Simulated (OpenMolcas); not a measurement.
**A workflow on SnO (SMILES [O]=[Sn])**

Wanted: the energy (singlet SnO, HF/ANO-R1), then a single-point energy (singlet SnO, CASSCF(2,2)/ANO-R1), then a single-point energy (singlet SnO, CASPT2(2,2)/ANO-R1), then a single-point energy (doublet SnO+, CASPT2(1,2)/ANO-R1) of OSn. 

The calculation is run with OpenMolcas 26.06.

### Step 1. The structure to begin with

The species is SnO (2 atoms), meant as a singlet with charge 0. As SMILES, `[O]=[Sn]`. The shape is that of a PBE0-D4/def2-TZVP optimisation.

Bond lengths: O1–Sn2 1.818 Å.

### Step 2. A single-point energy at HF/ANO-R1 (sfX2C, RICD fitting) (run 1)

Input file step1.input:

```
&GATEWAY
Coord
2
bohr
O      0.00000000     0.00000000    -0.01337926
Sn     0.00000000     0.00000000     3.42165150
Basis=ANO-R1
Group=NoSym
RICD
&SEWARD
&SCF
PrOrbitals=1 1
```

Launch:

```bash
$ export MOLCAS_MEM=1860
$ pymolcas step1.input > step1.log
```

The program printed:

```text
--- Start Module: gateway ---
[...]
--- Stop Module: gateway /rc=_RC_ALL_IS_WELL_ ---
[...]
--- Start Module: seward ---
[...]
      Basis functions           57
--- Stop Module: seward /rc=_RC_ALL_IS_WELL_ ---
[...]
--- Start Module: scf ---
[...]
       Convergence after  12 Iterations
[...]
::    Total SCF energy                              -6248.7303094294
[...]
      Total spin, S                                     0.0000000000
[...]
      Total electronic charge=   58.000000
      Total            charge=   -0.000000
[...]
      Dipole Moment (debye):
      Origin of the operator (angstrom)=    0.0000    0.0000    1.5967
                   X= -3.2620E-13               Y= -6.5472E-14               Z=  4.8331E+00           Total=  4.8331E+00
      Quadrupole Moment (debye*angstrom):
[...]
--- Stop Module: scf /rc=_RC_ALL_IS_WELL_ ---
[...]
```

Wall time 9.9 s (1 thread of Arm Neoverse V1, shared host); peak memory 0.28 GiB.

### Step 3. The energy at CASSCF(2,2)/ANO-R1 (sfX2C, RICD fitting) (run 2)

Input file step2.input:

```
&GATEWAY
  Coord
  2
  bohr
  O      0.00000000     0.00000000    -0.01337926
  Sn     0.00000000     0.00000000     3.42165150
  Basis=ANO-R1
  Group=NoSym
  RICD

&SEWARD

&RASSCF
  FileOrb=$CurrDir/step1.ScfOrb
  Spin=1
  Nactel=2 0 0
  Inactive=28
  Ras2=2
  OrbListing=Nothing
```

Launch:

```bash
$ export MOLCAS_MEM=1860
$ pymolcas step2.input > step2.log
```

The program printed:

```text
--- Start Module: gateway ---
[...]
--- Stop Module: gateway /rc=_RC_ALL_IS_WELL_ ---
[...]
--- Start Module: seward ---
[...]
      Basis functions           57
--- Stop Module: seward /rc=_RC_ALL_IS_WELL_ ---
[...]
--- Start Module: rasscf ---
[...]
      Number of active orbitals                  2
[...]
      Spin quantum number                      0.0
[...]
      Active orbitals                            2
[...]
      Number of CSFs                             3
[...]
      Number of root(s) required                 1
[...]
      Convergence after 14 iterations
[...]
      printout of CI-coefficients larger than  0.05 for root  1
      energy=   -6248.739886
      conf/sym  11     Coeff  Weight
             1  20   0.99340 0.98684
             3  02  -0.11472 0.01316
      Natural orbitals and occupation numbers for root  1
      sym 1:   1.973680   0.026320
      ************************************************************************************************************************
      *                                                    Final results                                                     *
[...]
::    RASSCF root number  1 Total energy:  -6248.73988578
[...]
      Total electronic charge=   58.000000
      Total            charge=   -0.000000
[...]
      Dipole Moment (debye):
      Origin of the operator (angstrom)=    0.0000    0.0000    1.5967
                   X=  1.5487E-12               Y= -1.7552E-11               Z=  4.9716E+00           Total=  4.9716E+00
      Quadrupole Moment (debye*angstrom):
[...]
--- Stop Module: rasscf /rc=_RC_ALL_IS_WELL_ ---
[...]
```

It took 11 s on 1 thread of Arm Neoverse V1, shared host; peak memory 0.28 GiB.

Run 3 isn't shown in full; the table further down has it.

### Step 4. The doublet cation: a single-point energy at CASPT2(1,2)/ANO-R1 (sfX2C, RICD fitting, ipea shift 0.25 Eh, pt2 variant SS) (run 4)

Input file step4.inp:

```
&GATEWAY
Coord
2
angstrom
O        0.000000       0.000000      -0.007080
Sn       0.000000       0.000000       1.810660
Basis = ANO-R1
Group = NoSym
RICD
&SEWARD
&RASSCF
FileOrb = $CurrDir/step2.RasOrb
Spin = 2
Nactel = 1 0 0
Inactive = 28
Ras2 = 2
OrbListing = Nothing
&CASPT2
Imaginary = 0.2
```

Launch:

```bash
$ export MOLCAS_MEM=1860
$ pymolcas step4.inp > step4.log
```

The program printed, shortened:

```text
--- Start Module: gateway ---
[...]
--- Stop Module: gateway /rc=_RC_ALL_IS_WELL_ ---
[...]
      Basis functions           57
[...]
--- Start Module: rasscf ---
[...]
      Number of active orbitals                  2
[...]
      Spin quantum number                      0.5
[...]
      Active orbitals                            2
[...]
      Number of CSFs                             2
[...]
      Number of root(s) required                 1
[...]
 ###    WARNING: Problems in orbital optimization.                           ###
 ###############################################################################
  Warning: In symmetry  1, orbital p=  30 has diagonal density matrix element D(p,p) close to zero. D(p,p)=  5.294445E-24
[...]
 ###    WARNING: Problems in orbital optimization.                           ###
 ###############################################################################
  Warning: In symmetry  1, orbital p=  30 has diagonal density matrix element D(p,p) close to zero. D(p,p)=  6.832131E-24
[...]
      Convergence after 22 iterations
[...]
      printout of CI-coefficients larger than  0.05 for root  1
      energy=   -6248.428541
      conf/sym  11     Coeff  Weight
             1  u0   1.00000 1.00000
      Natural orbitals and occupation numbers for root  1
      sym 1:   1.000000   0.000000
      ************************************************************************************************************************
      *                                                    Final results                                                     *
[...]
::    RASSCF root number  1 Total energy:  -6248.42854091
[...]
      Total electronic charge=   57.000000
      Total            charge=    1.000000
[...]
      Dipole Moment (debye):
      Origin of the operator (angstrom)=    0.0000    0.0000    1.5967
                   X=  8.9023E-13               Y= -1.0264E-12               Z=  3.0424E+00           Total=  3.0424E+00
      Center of Charge (angstrom)
[...]
--- Stop Module: rasscf /rc=_RC_ALL_IS_WELL_ ---
[...]
--- Start Module: caspt2 ---
[...]
      E2 (Variational):          -0.5452870973
      Total energy:           -6248.9738280064
[...]
      Reference weight:           0.87862
[...]
::    CASPT2 Root  1     Total energy:  -6248.97382801
[...]
--- Stop Module: caspt2 /rc=_RC_ALL_IS_WELL_ ---
[...]
```

Run time: 11 s. Hardware: 1 thread of Arm Neoverse V1, shared host; peak memory 0.28 GiB.

### Step 5. All runs side by side

```csv
run,level,active rule,inactive,partner,energy (Eh),dipole moment (D) of the reference,wall time
1,"HF/ANO-R1 (sfX2C, RICD fitting)",–,–,base,-6248.730309,4.83,9.9 s
2,"CASSCF(2,2)/ANO-R1 (sfX2C, RICD fitting)",frontier window,28,base,-6248.739886,4.97,11 s
3,"CASPT2(2,2)/ANO-R1 (sfX2C, RICD fitting, ipea shift 0.25 Eh, pt2 variant SS)",frontier window,28,base,-6249.353537,4.97,10 s
4,"CASPT2(1,2)/ANO-R1 (sfX2C, RICD fitting, ipea shift 0.25 Eh, pt2 variant SS)",frontier window,28,cation,–,–,11 s
```

### Step 6. Results

```
                                                 quantity           value
                  run 3, CASPT2(2,2)/ANO-R1: total energy  -6249.35354 Eh
run 3, CASPT2(2,2)/ANO-R1: dipole moment (CASSCF density)          4.97 D
```

What this shows: Below the HF energy at the same shape and in the same basis (ANO-R1): CASSCF(2,2) -9.6 mEh; CASPT2(2,2) -623.2 mEh. Active-space methods hold only the correlation inside their space unless a perturbation or CI step follows. All runs together took 42 s, the longest 11 s. 1 of the 4 runs ended normally but are set aside, since settings or state are in doubt.
